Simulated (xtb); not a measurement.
# GFN2-xTB run of CH6FGeP (SMILES [CH3][GeH]([F])[PH2])

Wanted: a structure relaxation of CH6FGeP. 

Program for the calculation: xtb 6.7.1.

8 further runs of the same task are left out: 8 set aside as unsound or not needed.

**1. The structure to begin with**

CH6FGeP has 10 atoms, charge 0, and is taken as a singlet. SMILES: `[CH3][GeH]([F])[PH2]`. The shape comes from GFN2-xTB, which is rough for such elements, and wasn't checked as a minimum. This is one conformer, not always the lowest. The run starts from this shape.

Bond lengths: C1–Ge2 1.994 Å, Ge2–F3 1.778 Å, Ge2–P4 2.320 Å, C1–H5 1.085 Å, C1–H6 1.086 Å, C1–H7 1.087 Å, Ge2–H8 1.527 Å, P4–H9 1.391 Å, P4–H10 1.392 Å. Some angles: C1–Ge2–F3 102.0°, C1–Ge2–P4 120.3°, F3–Ge2–P4 105.0°, C1–Ge2–H8 112.1°, F3–Ge2–H8 98.8°, P4–Ge2–H8 114.9°, Ge2–C1–H5 109.5°, Ge2–C1–H6 111.0°, Ge2–C1–H7 109.8°, Ge2–P4–H9 91.5°.

**2. A structure relaxation at GFN2-xTB**

File struc.xyz:

```xyz
10

C     -0.98414000    -0.10402000    -1.07838000
Ge     0.12105000    -0.63647000     0.49344000
F      1.21683000    -1.84283000    -0.21650000
P      1.51373000     0.90749000     1.52147000
H     -1.44694000    -0.98485000    -1.51088000
H     -1.76078000     0.59695000    -0.78840000
H     -0.35302000     0.36155000    -1.83093000
H     -0.64269000    -1.54968000     1.44977000
H      0.46421000     1.80823000     1.67225000
H      1.87174000     1.44363000     0.28816000
```

Started as:

```bash
$ xtb --opt vtight --gfn 2 --uhf 0 -- struc.xyz | tee struc.out
```

Standard output:

```text
* xtb version 6.7.1
[...]
          :  # basis functions                  34          :
[...]
          :  # electrons                        26          :
[...]
          :  Hamiltonian                  GFN2-xTB          :
[...]
          :  net charge                          0          :
          :  unpaired electrons                  0          :
[...]
   *** convergence criteria satisfied after 11 iterations ***
[...]
   *** GEOMETRY OPTIMIZATION CONVERGED AFTER 44 ITERATIONS ***
[...]
   *** convergence criteria satisfied after 3 iterations ***
[...]
         ::                     SUMMARY                     ::
         :::::::::::::::::::::::::::::::::::::::::::::::::::::
         :: total energy             -14.422698325562 Eh    ::
         :: gradient norm              0.000085481396 Eh/a0 ::
         :: HOMO-LUMO gap              4.830479042522 eV    ::
         ::.................................................::
         :: SCC energy               -14.510492577708 Eh    ::
         :: -> isotropic ES            0.012607437117 Eh    ::
         :: -> anisotropic ES          0.000405701231 Eh    ::
         :: -> anisotropic XC          0.004224232028 Eh    ::
         :: -> dispersion             -0.005553524052 Eh    ::
         :: repulsion energy           0.087794252146 Eh    ::
         :: add. restraining           0.000000000000 Eh    ::
         :: total charge               0.000000000000 e     ::
         :::::::::::::::::::::::::::::::::::::::::::::::::::::
[...]
        13        2.0000           -0.4010338             -10.9127 (HOMO)
        14                         -0.2235170              -6.0822 (LUMO)
[...]
     #   Z          covCN         q      C6AA      α(0)
     1   6 C        3.657    -0.149    23.710     6.989
     2  32 Ge       3.468     0.257   169.914    23.578
     3   9 F        0.714    -0.312    12.472     4.170
     4  15 P        2.895    -0.061   163.050    22.944
     5   1 H        0.925     0.069     2.101     2.267
     6   1 H        0.925     0.048     2.351     2.398
     7   1 H        0.925     0.058     2.221     2.330
     8   1 H        0.931    -0.020     3.438     2.899
     9   1 H        0.977     0.046     2.359     2.400
    10   1 H        0.977     0.066     2.129     2.280
[...]
     #   Z sym  total        # sym  WBO       # sym  WBO       # sym  WBO
 ---------------------------------------------------------------------------
     1   6 C    3.991 --     6 H    0.972     7 H    0.964     5 H    0.963
                             2 Ge   0.855     4 P    0.121
     2  32 Ge   3.768 --     3 F    1.055     4 P    0.920     1 C    0.855
                             8 H    0.787
     3   9 F    1.166 --     2 Ge   1.055
     4  15 P    3.086 --     9 H    0.956    10 H    0.948     2 Ge   0.920
                             1 C    0.121
     5   1 H    0.995 --     1 C    0.963
     6   1 H    0.998 --     1 C    0.972
     7   1 H    0.997 --     1 C    0.964
     8   1 H    1.000 --     2 Ge   0.787
     9   1 H    0.998 --     4 P    0.956
    10   1 H    0.996 --     4 P    0.948
[...]
molecular dipole:
                 x           y           z       tot (Debye)
 q only:       -0.602       1.089       0.111
   full:       -0.940       1.272      -0.186       4.049
molecular quadrupole (traceless):
[...]
          | TOTAL ENERGY              -14.422698325562 Eh   |
          | GRADIENT NORM               0.000085481396 Eh/α |
          | HOMO-LUMO GAP               4.830479042522 eV   |
           -------------------------------------------------
[...]
```

Standard error:

```text
normal termination of xtb
```

It took 0.67 s on 1 thread of Intel Xeon at 2.50GHz (Skylake/Cascade Lake), shared host.

Step by step:

```tsv
step	energy from the first frame kept (eV)
0	0.0000
2	-0.0001
4	-0.0003
6	-0.0004
8	-0.0005
10	-0.0006
12	-0.0006
14	-0.0006
16	-0.0006
18	-0.0006
20	-0.0006
22	-0.0006
24	-0.0006
26	-0.0006
28	-0.0007
30	-0.0007
32	-0.0007
34	-0.0007
36	-0.0007
38	-0.0007
40	-0.0007
42	-0.0007
43	-0.0007
```

After the run. Bond lengths: C1–Ge2 1.993 Å, Ge2–F3 1.778 Å, Ge2–P4 2.319 Å, C1–H5 1.085 Å, C1–H6 1.086 Å, C1–H7 1.087 Å, Ge2–H8 1.528 Å, P4–H9 1.391 Å, P4–H10 1.392 Å. Some angles: C1–Ge2–F3 102.1°, C1–Ge2–P4 120.5°, F3–Ge2–P4 104.9°, C1–Ge2–H8 111.9°, F3–Ge2–H8 98.8°, P4–Ge2–H8 114.9°, Ge2–C1–H5 109.3°, Ge2–C1–H6 110.9°, Ge2–C1–H7 110.1°, Ge2–P4–H9 91.5°.

**3. Summary of results**

Level: GFN2-xTB.

```
                      quantity          value
       total energy at the end   -14.42270 Eh
                 dipole moment         4.05 D
                   HOMO energy      -10.91 eV
                   LUMO energy       -6.08 eV
                 HOMO–LUMO gap        4.83 eV
             dispersion energy  -14.58 kJ/mol
mean polarisability (D4 model)     72.3 bohr³
```

In words: At the final geometry: Bond lengths: C1–Ge2 1.993 Å, Ge2–F3 1.778 Å, Ge2–P4 2.319 Å, C1–H5 1.085 Å, C1–H6 1.086 Å, C1–H7 1.087 Å, Ge2–H8 1.528 Å, P4–H9 1.391 Å, P4–H10 1.392 Å. Some angles: C1–Ge2–F3 102.1°, C1–Ge2–P4 120.5°, F3–Ge2–P4 104.9°, C1–Ge2–H8 111.9°, F3–Ge2–H8 98.8°, P4–Ge2–H8 114.9°, Ge2–C1–H5 109.3°, Ge2–C1–H6 110.9°, Ge2–C1–H7 110.1°, Ge2–P4–H9 91.5°. The optimisation took 44 steps and changed the energy by -0.001 eV.
